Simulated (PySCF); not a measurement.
# C₂H₈BNO₂: core binding energies at several levels of theory

How much do the core binding energies of C₂H₈BNO₂ (`COCOBN`) depend on the level of theory, and what does each level cost?

The runs use PySCF 2.14.0, with density-fitted response routines of our own; the level of theory stands in each step. All values are computed, except where a source is named. Atoms count from 0, in the outputs and in this text.

## 1. The molecule as given

14 atoms, charge 0, multiplicity 1; geometry from: GFN2-xTB. The atoms were then displaced at random by about 0.01 Å, so the start is not that level's minimum.

Bonds of the start (Å): C0–O1 1.41, O1–C2 1.38, C2–O3 1.41, O3–B4 1.32, B4–N5 1.40, C0–H6 1.07, C0–H7 1.09, C0–H8 1.12, C2–H9 1.11, C2–H10 1.10, B4–H11 1.18, N5–H12 0.98, N5–H13 1.00.

## 2. Relaxing the molecule at PBE0-D3(BJ)/def2-SVP

The job: settings as JSON, then the geometry in Å.

```
{"job": {"xc": "PBE0", "basis": "def2-SVP", "d3": "d3bj", "grid": 1, "shake": 0.01, "kind": "geom"}, "charge": 0, "multiplicity": 1}
C     -2.423240     0.332090    -0.433010
O     -1.418950     1.317200    -0.349840
C     -0.156790     0.794110    -0.510730
O      0.193580    -0.114580     0.504790
B      1.393470    -0.380500     0.986540
N      2.570480     0.221270     0.525900
H     -2.315410    -0.416850     0.326980
H     -2.434790    -0.106530    -1.433480
H     -3.376470     0.902370    -0.259050
H      0.529510     1.665050    -0.470460
H     -0.053440     0.282930    -1.474360
H      1.440640    -1.163750     1.865330
H      3.447660     0.025110     0.910390
H      2.596600     0.907030    -0.196760
```

On the command line:

```sh
> OMP_NUM_THREADS=1 python probes_run.py task.json out
```

The driver reads the jobs from task.json and runs them one after another.

Output:

```text
step   0  E = -310.55896164  max force = 0.049772
step   1  E = -310.56478972  max force = 0.013312
step   2  E = -310.56531168  max force = 0.005516
step   3  E = -310.56538800  max force = 0.002315
step   4  E = -310.56541469  max force = 0.003090
step   5  E = -310.56549497  max force = 0.001036
step   6  E = -310.56553002  max force = 0.000910
step   7  E = -310.56561316  max force = 0.002238
step   8  E = -310.56566085  max force = 0.001453
step   9  E = -310.56570974  max force = 0.000530
step  10  E = -310.56571385  max force = 0.000519
step  11  E = -310.56571580  max force = 0.000265
optimisation converged
```

It took 56 s on 1 thread of Arm Neoverse V2, shared host; peak memory 0.51 GiB.

The steps of the relaxation:

```tsv
step	energy from step 0 (eV)	largest force component (eV/Å)
0	0.0000	2.5594
1	-0.1586	0.6845
2	-0.1728	0.2836
3	-0.1749	0.1190
4	-0.1756	0.1589
5	-0.1778	0.0533
6	-0.1787	0.0468
7	-0.1810	0.1151
8	-0.1823	0.0747
9	-0.1836	0.0273
10	-0.1837	0.0267
11	-0.1838	0.0136
```

Close pairs (by a distance rule), those that changed most:

```tsv
bond	before (Å)	after (Å)	change (Å)
O3–B4	1.320	1.367	+0.047
N5–H12	0.978	1.010	+0.032
B4–H11	1.178	1.209	+0.031
C0–H6	1.072	1.103	+0.030
C0–H8	1.124	1.098	-0.026
C2–H10	1.096	1.115	+0.019
C0–H7	1.092	1.108	+0.016
N5–H13	0.997	1.011	+0.014
```

The final coordinates are the input of the step that follows.

```tsv
at the end point	value
point group (found at 0.08 Å tolerance)	C1
rotational constants (GHz, main isotopes)	10.999, 1.744, 1.634
dipole moment (D)	2.72
```

## 3. X-ray photoelectron lines: SCAN, X2C

The job: settings as JSON, then the geometry in Å.

```
{"job": {"kind": "xps"}, "charge": 0, "multiplicity": 1}
C     -2.317496     0.137141    -0.646371
O     -1.533912     1.274541    -0.409086
C     -0.190828     1.017636    -0.296001
O      0.070461     0.227922     0.825974
B      1.328611    -0.184735     1.164275
N      2.478221     0.147061     0.427759
H     -2.279017    -0.570171     0.198611
H     -1.991245    -0.394381    -1.562230
H     -3.353313     0.474245    -0.785190
H      0.307360     1.999818    -0.206316
H      0.189311     0.498799    -1.206717
H      1.430670    -0.871260     2.154313
H      3.391048    -0.178093     0.711850
H      2.494544     0.714813    -0.408297
```

Method: delta-SCF UKS SCAN, pcX-2 on the ionised atom, pcseg-1 elsewhere, spin-free X2C.

Output:

```text
ground state, core basis on atom 0 (C), 155 functions
  cycle   1  E = -311.00678910  |g| = 7.86e-01
  cycle   2  E = -310.80206070  |g| = 1.29e+00
  cycle   3  E = -311.12489055  |g| = 1.51e-01
  cycle   4  E = -311.12861513  |g| = 6.57e-02
  cycle   5  E = -311.12946988  |g| = 2.11e-02
  cycle   6  E = -311.12956512  |g| = 6.67e-03
  cycle   7  E = -311.12957305  |g| = 2.20e-03
  cycle   8  E = -311.12957440  |g| = 5.19e-04
  cycle   9  E = -311.12957380  |g| = 1.73e-04
  E(ground) = -311.14626050 Eh
hole in C 1s of atom 0
  cycle   1  E = -299.84635640  |g| = 1.50e+00
  cycle   2  E = -296.86698016  |g| = 2.46e+00
  cycle   3  E = -299.91457720  |g| = 1.03e+00
  cycle   4  E = -300.33273510  |g| = 3.83e-01
  cycle   5  E = -300.38370169  |g| = 1.65e-01
  cycle   6  E = -300.39173288  |g| = 6.74e-02
  cycle   7  E = -300.39354823  |g| = 1.76e-02
  cycle   8  E = -300.39367422  |g| = 8.98e-03
  cycle   9  E = -300.39370948  |g| = 3.87e-03
  cycle  10  E = -300.39371589  |g| = 1.53e-03
  cycle  11  E = -300.39371807  |g| = 5.23e-04
  cycle  12  E = -300.39371865  |g| = 1.66e-04
  E(ion) = -300.40938963 Eh   <S^2> = 0.7722   hole on atom = 1.000   binding energy = 292.165 eV
ground state, core basis on atom 1 (O), 155 functions
  cycle   1  E = -311.15785114  |g| = 9.38e-02
  cycle   2  E = -311.15768098  |g| = 3.97e-02
  cycle   3  E = -311.15755735  |g| = 4.89e-02
  cycle   4  E = -311.15797708  |g| = 4.96e-03
  cycle   5  E = -311.15798298  |g| = 8.41e-04
  cycle   6  E = -311.15798167  |g| = 3.66e-04
  E(ground) = -311.17356888 Eh
hole in O 1s of atom 1
  cycle   1  E = -290.54637288  |g| = 2.22e+00
  cycle   2  E = -287.64678876  |g| = 2.85e+00
  cycle   3  E = -290.76662954  |g| = 1.09e+00
  cycle   4  E = -291.31708960  |g| = 3.51e-01
  cycle   5  E = -291.34237973  |g| = 2.10e-01
  cycle   6  E = -291.35877229  |g| = 8.27e-02
  cycle   7  E = -291.36132787  |g| = 1.60e-02
  cycle   8  E = -291.36142292  |g| = 6.10e-03
  cycle   9  E = -291.36143837  |g| = 1.16e-03
  cycle  10  E = -291.36143919  |g| = 5.49e-04
  cycle  11  E = -291.36143854  |g| = 1.61e-04
  E(ion) = -291.37723211 Eh   <S^2> = 0.7621   hole on atom = 1.000   binding energy = 538.686 eV
ground state, core basis on atom 2 (C), 155 functions
  cycle   1  E = -311.13304253  |g| = 7.56e-02
  cycle   2  E = -311.13204393  |g| = 9.05e-02
  cycle   3  E = -311.13338423  |g| = 2.53e-02
  cycle   4  E = -311.13349481  |g| = 5.62e-03
  cycle   5  E = -311.13350063  |g| = 1.18e-03
  cycle   6  E = -311.13350215  |g| = 2.36e-04
  E(ground) = -311.14956874 Eh
hole in C 1s of atom 2
  cycle   1  E = -299.79000851  |g| = 1.50e+00
  cycle   2  E = -298.15148808  |g| = 2.41e+00
  cycle   3  E = -300.26870359  |g| = 4.07e-01
  cycle   4  E = -300.31192644  |g| = 2.64e-01
  cycle   5  E = -300.33454705  |g| = 1.18e-01
  cycle   6  E = -300.33986761  |g| = 2.46e-02
  cycle   7  E = -300.34016147  |g| = 7.26e-03
  cycle   8  E = -300.34019005  |g| = 4.61e-03
  cycle   9  E = -300.34020149  |g| = 2.22e-03
  cycle  10  E = -300.34020492  |g| = 1.11e-03
  cycle  11  E = -300.34020625  |g| = 3.40e-04
  E(ion) = -300.35542132 Eh   <S^2> = 0.7750   hole on atom = 1.000   binding energy = 293.724 eV
ground state, core basis on atom 3 (O), 155 functions
  cycle   1  E = -311.15768081  |g| = 1.00e-01
  cycle   2  E = -311.15661562  |g| = 8.95e-02
  cycle   3  E = -311.15741628  |g| = 6.02e-02
  cycle   4  E = -311.15804299  |g| = 6.06e-03
  cycle   5  E = -311.15805213  |g| = 1.11e-03
  cycle   6  E = -311.15805031  |g| = 2.88e-04
  E(ground) = -311.17270929 Eh
hole in O 1s of atom 3
  cycle   1  E = -290.55264547  |g| = 2.23e+00
  cycle   2  E = -289.73981484  |g| = 2.40e+00
  cycle   3  E = -291.19476471  |g| = 6.86e-01
  cycle   4  E = -291.28459650  |g| = 4.78e-01
  cycle   5  E = -291.37332013  |g| = 6.57e-02
  cycle   6  E = -291.37452417  |g| = 2.79e-02
  cycle   7  E = -291.37483985  |g| = 8.51e-03
  cycle   8  E = -291.37486659  |g| = 3.86e-03
  cycle   9  E = -291.37487360  |g| = 1.02e-03
  cycle  10  E = -291.37487339  |g| = 2.73e-04
  E(ion) = -291.39027771 Eh   <S^2> = 0.7622   hole on atom = 1.000   binding energy = 538.307 eV
ground state, core basis on atom 4 (B), 155 functions
  cycle   1  E = -311.12328730  |g| = 9.43e-02
  cycle   2  E = -311.12025999  |g| = 1.53e-01
  cycle   3  E = -311.12448362  |g| = 1.91e-02
  cycle   4  E = -311.12453003  |g| = 1.14e-02
  cycle   5  E = -311.12456022  |g| = 1.92e-03
  cycle   6  E = -311.12456104  |g| = 3.33e-04
  E(ground) = -311.14277842 Eh
hole in B 1s of atom 4
  cycle   1  E = -303.51058086  |g| = 1.17e+00
  cycle   2  E = -301.31641231  |g| = 2.04e+00
  cycle   3  E = -303.60182274  |g| = 8.29e-01
  cycle   4  E = -303.86285119  |g| = 2.77e-01
  cycle   5  E = -303.89102908  |g| = 1.71e-01
  cycle   6  E = -303.90152348  |g| = 8.81e-02
  cycle   7  E = -303.90453917  |g| = 3.70e-02
  cycle   8  E = -303.90511307  |g| = 1.06e-02
  cycle   9  E = -303.90520137  |g| = 5.49e-03
  cycle  10  E = -303.90523489  |g| = 3.76e-03
  cycle  11  E = -303.90525710  |g| = 1.59e-03
  cycle  12  E = -303.90526109  |g| = 5.06e-04
  cycle  13  E = -303.90526199  |g| = 2.65e-04
  E(ion) = -303.92361399 Eh   <S^2> = 0.7945   hole on atom = 1.000   binding energy = 196.443 eV
ground state, core basis on atom 5 (N), 155 functions
  cycle   1  E = -311.14119557  |g| = 7.21e-02
  cycle   2  E = -311.14118318  |g| = 1.35e-02
  cycle   3  E = -311.14113071  |g| = 2.09e-02
  cycle   4  E = -311.14121834  |g| = 8.42e-04
  cycle   5  E = -311.14121961  |g| = 3.91e-04
  E(ground) = -311.15628633 Eh
hole in N 1s of atom 5
  cycle   1  E = -295.55726713  |g| = 1.86e+00
  cycle   2  E = -292.99115172  |g| = 2.56e+00
  cycle   3  E = -295.81124984  |g| = 9.97e-01
  cycle   4  E = -296.19997635  |g| = 3.51e-01
  cycle   5  E = -296.24070585  |g| = 1.27e-01
  cycle   6  E = -296.24571432  |g| = 4.95e-02
  cycle   7  E = -296.24666220  |g| = 1.82e-02
  cycle   8  E = -296.24677286  |g| = 8.40e-03
  cycle   9  E = -296.24680238  |g| = 1.28e-03
  cycle  10  E = -296.24680300  |g| = 6.06e-04
  cycle  11  E = -296.24680251  |g| = 1.94e-04
  E(ion) = -296.26110473 Eh   <S^2> = 0.7637   hole on atom = 1.000   binding energy = 405.319 eV
```

Run time: 42 s. Hardware: 1 thread of Arm Neoverse V2, shared host; peak memory 0.59 GiB.

Binding energies by hole, beside the orbital energy of the ground state; the difference holds orbital relaxation and, for a density functional, its self-interaction error:

```tsv
hole	stands for	environment	ΔSCF (eV)	−ε (eV)	⟨S²⟩
C1s on C0	C0	methyl carbon bonded to O	292.17	274.7	0.772
O1s on O1	O1	ether oxygen	538.69	516.9	0.762
C1s on C2	C2	sp3 carbon bearing two oxygens	293.72	276.3	0.775
O1s on O3	O3	oxygen bonded to C, B	538.31	516.7	0.762
B1s on B4	B4	boron bonded to N, O, H	196.44	180.3	0.795
N1s on N5	N5	nitrogen bonded to B, 2 H	405.32	385.9	0.764
```

## 4. Core-electron binding energies: B3LYP, X2C

Settings changed since step 3:

```diff
@@ -1,2 +1,2 @@
-{"job": {"kind": "xps"}, "charge": 0, "multiplicity": 1}
+{"job": {"kind": "xps", "xc": "B3LYP"}, "charge": 0, "multiplicity": 1}
 C     -2.317496     0.137141    -0.646371
```

With the program's defaults for keys left out, this is: delta-SCF UKS B3LYP, pcX-2 on the ionised atom, pcseg-1 elsewhere, spin-free X2C.

Output:

```text
ground state, core basis on atom 0 (C), 155 functions
  cycle   1  E = -311.16004641  |g| = 7.96e-01
  cycle   2  E = -311.00210701  |g| = 1.22e+00
  cycle   3  E = -311.28016522  |g| = 1.06e-01
  cycle   4  E = -311.28177631  |g| = 5.54e-02
  cycle   5  E = -311.28237760  |g| = 1.40e-02
  cycle   6  E = -311.28241651  |g| = 4.09e-03
  cycle   7  E = -311.28241979  |g| = 1.10e-03
  cycle   8  E = -311.28242046  |g| = 2.01e-04
  E(ground) = -311.28265405 Eh
hole in C 1s of atom 0
  cycle   1  E = -300.00162776  |g| = 1.50e+00
  cycle   2  E = -297.15928238  |g| = 2.44e+00
  cycle   3  E = -300.13081247  |g| = 9.66e-01
  cycle   4  E = -300.49365602  |g| = 3.38e-01
  cycle   5  E = -300.53611737  |g| = 1.31e-01
  cycle   6  E = -300.54176531  |g| = 5.12e-02
  cycle   7  E = -300.54276744  |g| = 1.23e-02
  cycle   8  E = -300.54283418  |g| = 3.83e-03
  cycle   9  E = -300.54283979  |g| = 1.83e-03
  cycle  10  E = -300.54284191  |g| = 6.60e-04
  cycle  11  E = -300.54284183  |g| = 1.86e-04
  E(ion) = -300.54306004 Eh   <S^2> = 0.7611   hole on atom = 1.000   binding energy = 292.239 eV
ground state, core basis on atom 1 (O), 155 functions
  cycle   1  E = -311.30996752  |g| = 6.62e-02
  cycle   2  E = -311.30986878  |g| = 3.32e-02
  cycle   3  E = -311.30988235  |g| = 3.21e-02
  cycle   4  E = -311.31004932  |g| = 2.00e-03
  cycle   5  E = -311.31005025  |g| = 5.52e-04
  cycle   6  E = -311.31005012  |g| = 1.57e-04
  E(ground) = -311.31042080 Eh
hole in O 1s of atom 1
  cycle   1  E = -290.71269509  |g| = 2.24e+00
  cycle   2  E = -290.28422729  |g| = 2.22e+00
  cycle   3  E = -291.48026991  |g| = 3.73e-01
  cycle   4  E = -291.50635990  |g| = 2.08e-01
  cycle   5  E = -291.52156786  |g| = 4.76e-02
  cycle   6  E = -291.52230874  |g| = 1.14e-02
  cycle   7  E = -291.52236193  |g| = 3.32e-03
  cycle   8  E = -291.52236708  |g| = 1.09e-03
  cycle   9  E = -291.52236728  |g| = 2.99e-04
  E(ion) = -291.52254788 Eh   <S^2> = 0.7570   hole on atom = 1.000   binding energy = 538.455 eV
ground state, core basis on atom 2 (C), 155 functions
  cycle   1  E = -311.28521266  |g| = 5.98e-02
  cycle   2  E = -311.28475282  |g| = 6.77e-02
  cycle   3  E = -311.28553598  |g| = 1.44e-02
  cycle   4  E = -311.28556698  |g| = 5.54e-03
  cycle   5  E = -311.28557276  |g| = 5.77e-04
  cycle   6  E = -311.28557331  |g| = 2.02e-04
  E(ground) = -311.28576229 Eh
hole in C 1s of atom 2
  cycle   1  E = -299.94438807  |g| = 1.51e+00
  cycle   2  E = -298.88393675  |g| = 2.14e+00
  cycle   3  E = -300.44383141  |g| = 3.36e-01
  cycle   4  E = -300.48070326  |g| = 1.51e-01
  cycle   5  E = -300.48814432  |g| = 6.32e-02
  cycle   6  E = -300.48961273  |g| = 1.50e-02
  cycle   7  E = -300.48970946  |g| = 4.43e-03
  cycle   8  E = -300.48971903  |g| = 1.86e-03
  cycle   9  E = -300.48972182  |g| = 7.90e-04
  cycle  10  E = -300.48972230  |g| = 3.61e-04
  E(ion) = -300.48986301 Eh   <S^2> = 0.7620   hole on atom = 1.000   binding energy = 293.771 eV
ground state, core basis on atom 3 (O), 155 functions
  cycle   1  E = -311.30933161  |g| = 6.87e-02
  cycle   2  E = -311.30907335  |g| = 4.91e-02
  cycle   3  E = -311.30926369  |g| = 3.57e-02
  cycle   4  E = -311.30947438  |g| = 3.36e-03
  cycle   5  E = -311.30947605  |g| = 5.35e-04
  cycle   6  E = -311.30947627  |g| = 1.30e-04
  E(ground) = -311.30988643 Eh
hole in O 1s of atom 3
  cycle   1  E = -290.71846255  |g| = 2.24e+00
  cycle   2  E = -290.17518010  |g| = 2.29e+00
  cycle   3  E = -291.44463492  |g| = 5.05e-01
  cycle   4  E = -291.48347208  |g| = 3.69e-01
  cycle   5  E = -291.53557459  |g| = 3.88e-02
  cycle   6  E = -291.53603217  |g| = 1.01e-02
  cycle   7  E = -291.53607216  |g| = 3.43e-03
  cycle   8  E = -291.53607655  |g| = 1.30e-03
  cycle   9  E = -291.53607675  |g| = 3.52e-04
  E(ion) = -291.53654102 Eh   <S^2> = 0.7569   hole on atom = 1.000   binding energy = 538.060 eV
ground state, core basis on atom 4 (B), 155 functions
  cycle   1  E = -311.27943736  |g| = 5.53e-02
  cycle   2  E = -311.27879243  |g| = 7.56e-02
  cycle   3  E = -311.27979069  |g| = 1.14e-02
  cycle   4  E = -311.27981032  |g| = 4.99e-03
  cycle   5  E = -311.27981616  |g| = 7.55e-04
  cycle   6  E = -311.27981421  |g| = 1.18e-04
  E(ground) = -311.28013627 Eh
hole in B 1s of atom 4
  cycle   1  E = -303.64827942  |g| = 1.17e+00
  cycle   2  E = -301.63207889  |g| = 1.95e+00
  cycle   3  E = -303.77462445  |g| = 7.92e-01
  cycle   4  E = -304.01168807  |g| = 2.53e-01
  cycle   5  E = -304.03960519  |g| = 1.39e-01
  cycle   6  E = -304.04665820  |g| = 5.68e-02
  cycle   7  E = -304.04778574  |g| = 2.53e-02
  cycle   8  E = -304.04801857  |g| = 7.92e-03
  cycle   9  E = -304.04804672  |g| = 2.07e-03
  cycle  10  E = -304.04804989  |g| = 9.59e-04
  cycle  11  E = -304.04805168  |g| = 3.08e-04
  E(ion) = -304.04842707 Eh   <S^2> = 0.7632   hole on atom = 1.000   binding energy = 196.785 eV
ground state, core basis on atom 5 (N), 155 functions
  cycle   1  E = -311.29311498  |g| = 5.40e-02
  cycle   2  E = -311.29305343  |g| = 2.63e-02
  cycle   3  E = -311.29305287  |g| = 2.67e-02
  cycle   4  E = -311.29318862  |g| = 3.03e-03
  cycle   5  E = -311.29318935  |g| = 5.00e-04
  E(ground) = -311.29342938 Eh
hole in N 1s of atom 5
  cycle   1  E = -295.71740582  |g| = 1.87e+00
  cycle   2  E = -294.96934456  |g| = 2.10e+00
  cycle   3  E = -296.29658395  |g| = 5.07e-01
  cycle   4  E = -296.35374452  |g| = 3.53e-01
  cycle   5  E = -296.39887902  |g| = 5.52e-02
  cycle   6  E = -296.39974456  |g| = 2.75e-02
  cycle   7  E = -296.40002082  |g| = 7.53e-03
  cycle   8  E = -296.40004138  |g| = 2.80e-03
  cycle   9  E = -296.40004569  |g| = 7.36e-04
  cycle  10  E = -296.40004596  |g| = 2.67e-04
  E(ion) = -296.40036693 Eh   <S^2> = 0.7580   hole on atom = 1.000   binding energy = 405.261 eV
```

Run time: 48 s. Hardware: 1 thread of Arm Neoverse V2, shared host; peak memory 0.63 GiB.

Binding energies by hole, beside the orbital energy of the ground state; the difference holds orbital relaxation and, for a density functional, its self-interaction error:

```tsv
hole	stands for	environment	ΔSCF (eV)	−ε (eV)	⟨S²⟩
C1s on C0	C0	methyl carbon bonded to O	292.24	278.1	0.761
O1s on O1	O1	ether oxygen	538.46	521.1	0.757
C1s on C2	C2	sp3 carbon bearing two oxygens	293.77	279.7	0.762
O1s on O3	O3	oxygen bonded to C, B	538.06	520.9	0.757
B1s on B4	B4	boron bonded to N, O, H	196.78	183.9	0.763
N1s on N5	N5	nitrogen bonded to B, 2 H	405.26	389.7	0.758
```

[end of part 1 of 4]
